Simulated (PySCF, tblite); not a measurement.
# C3H9BFP: geometry, infrared bands and NMR shifts

Wanted: the infrared bands and NMR shifts of C3H9BFP (`[H][P@OH24+]([H])([H])[B@H-](F)/C=C/C`), by calculation.

Computed with tblite 0.8.0 and PySCF 2.14.0, with density-fitted response routines of our own, on a single molecule in the gas phase. Atoms are numbered from 0 throughout.

### Step 1. The molecule as given

15 atoms, charge 0, multiplicity 1; geometry from: force field or distance geometry start.

Bonds of the start (Å): C0–C1 1.51, C1–C2 1.32, C2–B3 1.57, B3–F4 1.48, B3–P5 1.86, C0–H6 1.10, C0–H7 1.13, C0–H8 1.13, C1–H9 1.09, C2–H10 1.09, B3–H11 1.21, P5–H12 1.44, P5–H13 1.41, P5–H14 1.41.

### Step 2. Optimising the geometry with GFN2-xTB

Job settings and geometry (Å):

```
{"job": {"kind": "relax", "xc": "GFN2-xTB", "basis": "xTB"}, "charge": 0, "multiplicity": 1}
C      2.510700     0.203200    -0.618200
C      1.102300     0.278500    -0.075500
C      0.319100    -0.751000    -0.359100
B     -1.165000    -0.797300     0.137300
F     -1.257400    -0.997600     1.605200
P     -2.220200     0.675200    -0.277400
H      2.531000     0.044100    -1.710300
H      3.028400     1.147300    -0.290500
H      3.082600    -0.644800    -0.145900
H      0.774700     1.110500     0.542800
H      0.649400    -1.589900    -0.975000
H     -1.686900    -1.792900    -0.316900
H     -3.273100     0.760000     0.694400
H     -2.847100     0.447400    -1.514700
H     -1.552900     1.915400    -0.223900
```

Command:

```sh
OMP_NUM_THREADS=1 python probes_run.py task.json out
```

The driver reads the jobs from task.json and runs them one after another.

**Question.** This job is followed by: GFN2-xTB harmonic vibrations, gas phase; GIAO PBE0/pcSseg-1 NMR shielding, non-relativistic, gas phase. What will the session give for the following? strongest single infrared mode (GFN2-xTB); zero-point energy (GFN2-xTB); 13C shifts against TMS (PBE0/pcSseg-1); 1H shifts against TMS (PBE0/pcSseg-1); 11B shifts against BF3·OEt2 (PBE0/pcSseg-1); 19F shifts against CFCl3 (PBE0/pcSseg-1); 31P shifts against H3PO4 (PBE0/pcSseg-1).

As calculated:

| quantity | value |
| --- | --- |
| strongest single infrared mode (GFN2-xTB) | 1268 cm⁻¹, 262 km/mol |
| zero-point energy (GFN2-xTB) | 68.6 kcal/mol |
| 13C shifts against TMS (PBE0/pcSseg-1) | 173.2, 135.0, 26.0 ppm |
| 1H shifts against TMS (PBE0/pcSseg-1) | 8.49, 6.22, 5.14, 2.27, 2.19, 1.93, 1.76, 1.66, 1.38 ppm |
| 11B shifts against BF3·OEt2 (PBE0/pcSseg-1) | 45.2 ppm |
| 19F shifts against CFCl3 (PBE0/pcSseg-1) | -38.5 ppm |
| 31P shifts against H3PO4 (PBE0/pcSseg-1) | -284.6 ppm |

Over 273 steps the energy fell by 1.029 eV; of the close pairs, B3–P5 changed most, 1.858 to 3.884 Å. All 39 modes are real, so the xTB geometry is a minimum. The strongest single mode, at 1268 cm⁻¹, is carried by B3, H9, C2. Unscaled tight-binding wavenumbers are off by several per cent, some by more. Its intensities can rank the bands wrongly. The structure rearranged or came apart on optimisation; the results belong to the end geometry, not to the formula as drawn. Shifts at one fixed geometry are not the observed spectrum, which averages over the motion. At PBE0/pcSseg-1: Shielding is most anisotropic at F4 (span 457 ppm, paramagnetic term -266 ppm).

Wall time with 15 atoms in the input: PBE0/pcSseg-1 NMR shielding in PySCF, 32 s, on one thread of Arm Neoverse N1. The hosts were shared with other jobs, which can slow a run.
